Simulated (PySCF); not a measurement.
# C3H9Ga (SMILES C[CH2][GaH][CH3]): levels of theory compared

We compute a comparison of 4 runs (HF/3-21G, HF/def2-SVP, TPSSh/def2-TZVP, CCSD(T)/STO-3G) of C3H9Ga. The job is set up through a Python script.

The results are computed with PySCF 2.14.0.

## Step 1: The structure to begin with

C3H9Ga: 13 atoms, total charge 0, spin state singlet. As SMILES, `C[CH2][GaH][CH3]`. The coordinates come from a PBE0-D4/def2-TZVP relaxation. This is one conformer, not always the lowest.

Bond lengths: C1–C2 1.524 Å, C2–Ga3 1.979 Å, Ga3–C4 1.972 Å, C1–H5 1.094 Å, C1–H6 1.095 Å, C1–H7 1.094 Å, C2–H8 1.097 Å, C2–H9 1.097 Å, Ga3–H10 1.581 Å, C4–H11 1.091 Å, C4–H12 1.094 Å, C4–H13 1.094 Å. Some angles: C1–C2–Ga3 115.8°, C2–Ga3–C4 121.8°, C1–C2–H8 110.8°, C1–C2–H9 110.8°, Ga3–C2–H8 107.1°, Ga3–C2–H9 107.1°, C2–C1–H5 111.7°, C2–C1–H6 112.1°, C2–C1–H7 111.7°, C2–Ga3–H10 119.2°.

## Step 2: Energy and forces at HF/3-21G (run 1)

calc.py reads:

```python
from pyscf import gto

molecule = gto.Mole()
molecule.atom = '''
C   -1.415100   1.065900   0.095900
C   -0.294200   0.795600   1.091900
Ga   1.080600  -0.503400   0.508800
C    0.994000  -1.388600  -1.251100
H   -1.968400   0.154600  -0.147400
H   -2.140500   1.791000   0.478300
H   -1.030600   1.462400  -0.847900
H    0.228200   1.724500   1.351300
H   -0.699200   0.431500   2.044000
H    2.281800  -0.843200   1.478300
H    0.128500  -1.077800  -1.838000
H    0.955800  -2.474300  -1.123600
H    1.899600  -1.172900  -1.825400
'''
molecule.verbose = 3
molecule.max_memory = 1860
molecule.basis = '3-21g'
molecule.build()

mf = molecule.RHF()
mf.conv_tol = 1e-10
mf.kernel()
if not mf.converged:
    mf = mf.newton().run(mf.mo_coeff, mf.mo_occ)

etot = mf.e_tot
print('E(%s) = %.9f' % ('HF', etot))
grad = mf.nuc_grad_method().kernel()
dip = mf.dip_moment()
pop, q = mf.mulliken_pop()
```

The run is started by

```bash
$ OMP_NUM_THREADS=1 python calc.py
```

What it wrote:

```text
converged SCF energy = -2032.03057391019
[... 9 lines left out ...]
Dipole moment(X, Y, Z, Debye): -0.31028,  0.09854, -0.22923
[... 81 lines left out ...]
charge of   12H =      0.21078
```

Run time: 4.5 s. Hardware: 1 thread of Intel Xeon at 2.70GHz, shared host; peak memory 0.14 GiB.

## Step 3: Energy and gradient at HF/def2-SVP (run 2)

start.xyz reads:

```xyz
13
C3H9Ga
C     -1.415100     1.065900     0.095900
C     -0.294200     0.795600     1.091900
Ga     1.080600    -0.503400     0.508800
C      0.994000    -1.388600    -1.251100
H     -1.968400     0.154600    -0.147400
H     -2.140500     1.791000     0.478300
H     -1.030600     1.462400    -0.847900
H      0.228200     1.724500     1.351300
H     -0.699200     0.431500     2.044000
H      2.281800    -0.843200     1.478300
H      0.128500    -1.077800    -1.838000
H      0.955800    -2.474300    -1.123600
H      1.899600    -1.172900    -1.825400
```

job.py reads:

```python
# C[CH2][GaH][CH3]
import pyscf.grad
from pyscf import gto, scf

molecule = gto.M(
    atom='start.xyz',
    spin=0,
    basis='def2-svp',
    max_memory=1860,
    verbose=3,
)

mf = scf.RHF(molecule)
mf.conv_tol = 1e-10
mf.kernel()
if not mf.converged:
    mf = mf.newton().run(mf.mo_coeff, mf.mo_occ)

e_final = mf.e_tot
print(f'total energy: {e_final:.8f} hartree')
grad = mf.Gradients().kernel()
mf.analyze()
```

The run is started by

```bash
$ OMP_NUM_THREADS=1 python job.py
```

What it wrote:

```text
converged SCF energy = -2041.74622206653
[... 16 lines left out ...]
MO #7   energy= -11.2043764161481  occ= 2
[... 13 lines left out ...]
MO #21  energy= -0.593383696483026 occ= 2
[... 13 lines left out ...]
MO #35  energy= 0.249874825825231  occ= 0
[... 13 lines left out ...]
MO #49  energy= 0.569916422780284  occ= 0
[... 13 lines left out ...]
MO #63  energy= 0.934415804784718  occ= 0
[... 13 lines left out ...]
MO #77  energy= 1.63672364221499   occ= 0
[... 13 lines left out ...]
MO #91  energy= 2.14534975419926   occ= 0
[... 13 lines left out ...]
MO #105 energy= 2.73245573664011   occ= 0
[... 13 lines left out ...]
MO #119 energy= 3.40777285434001   occ= 0
[... 14 lines left out ...]
Dipole moment(X, Y, Z, Debye): -0.38605,  0.13631, -0.26062
```

Run time: 20 s. Hardware: 1 thread of Intel Xeon at 2.70GHz, shared host; peak memory 0.31 GiB.

Run 3 isn't shown in full; the table further down has it.

## Step 4: A single-point energy at CCSD(T)/STO-3G (run 4)

start.xyz is that of step 3.

job.py reads:

```python
from pyscf import gto, scf, cc

system = gto.Mole()
system.atom = 'start.xyz'
system.spin = 0
system.basis = 'sto-3g'
system.verbose = 4
system.max_memory = 1860
system.build()

myscf = scf.RHF(system)
myscf.conv_tol = 1e-10
myscf.kernel()
if not myscf.converged:
    myscf = myscf.newton().run(myscf.mo_coeff, myscf.mo_occ)

mycc = cc.CCSD(myscf, frozen=12)
mycc.kernel()
e_t = mycc.ccsd_t()
energy = mycc.e_tot + e_t
print('E(%s) = %.9f' % ('CCSD(T)', energy))
dip = myscf.dip_moment()
pop, q = myscf.mulliken_pop()
```

The run is started by

```bash
$ OMP_NUM_THREADS=1 python job.py
```

What it wrote:

```text
PySCF version 2.14.0

[... 73 lines left out ...]
converged SCF energy = -2018.33191427269
[... 12 lines left out ...]
Init t2, MP2 energy = -2018.53584882581  E_corr(MP2) -0.203934553118276
[... 34 lines left out ...]
CCSD converged
[... 3 lines left out ...]
Dipole moment(X, Y, Z, Debye):  0.13427, -0.04893,  0.09060
[... 56 lines left out ...]
charge of   12H =      0.04490
```

Wall time 3 s (1 thread of Intel Xeon at 2.70GHz, shared host); peak memory 0.12 GiB.

## Step 5: The series

```csv
run,level,integration grid,task,energy (Eh),dipole moment (D) of the reference,HOMO energy (eV),LUMO energy (eV),wall time
1,HF/3-21G,–,gradient,-2032.030574,0.40,-9.93,1.87,4.5 s
2,HF/def2-SVP,–,gradient,-2041.746222,0.49,-10.12,1.91,20 s
3,TPSSh/def2-TZVP,5,gradient,-2044.617939,0.57,-6.59,-1.26,3.9 min
4,CCSD(T)/STO-3G,–,energy,-2018.608763,0.17,-6.75,5.18,3 s
```

## Step 6: Outcome

| quantity | value |
| --- | --- |
| run 4: total energy | -2018.60876 Eh |
| run 4: dipole moment (Hartree–Fock density) | 0.17 D |
| run 4: HOMO energy (Hartree–Fock orbitals) | -6.75 eV |
| run 4: LUMO energy (Hartree–Fock orbitals) | 5.18 eV |
| run 4: HOMO–LUMO gap (Hartree–Fock orbitals) | 11.93 eV |
| run 4: correlation energy (12 core orbitals frozen) | -276.8 mEh |
| run 4: (T) correction | -7.87 mEh |
| run 4: T1 diagnostic | 0.023 |

Over runs 1, 2, 3 the dipole moment (its size) runs from 0.40 D (HF/3-21G) to 0.57 D (TPSSh/def2-TZVP). The two ends differ in method and basis. Over runs 1, 2, 3 the HOMO–LUMO gap runs from 5.34 eV (TPSSh/def2-TZVP) to 12.02 eV (HF/def2-SVP). In run 4 the basis is minimal, so the values are rough. All runs together took 4.4 min, the longest 3.9 min.
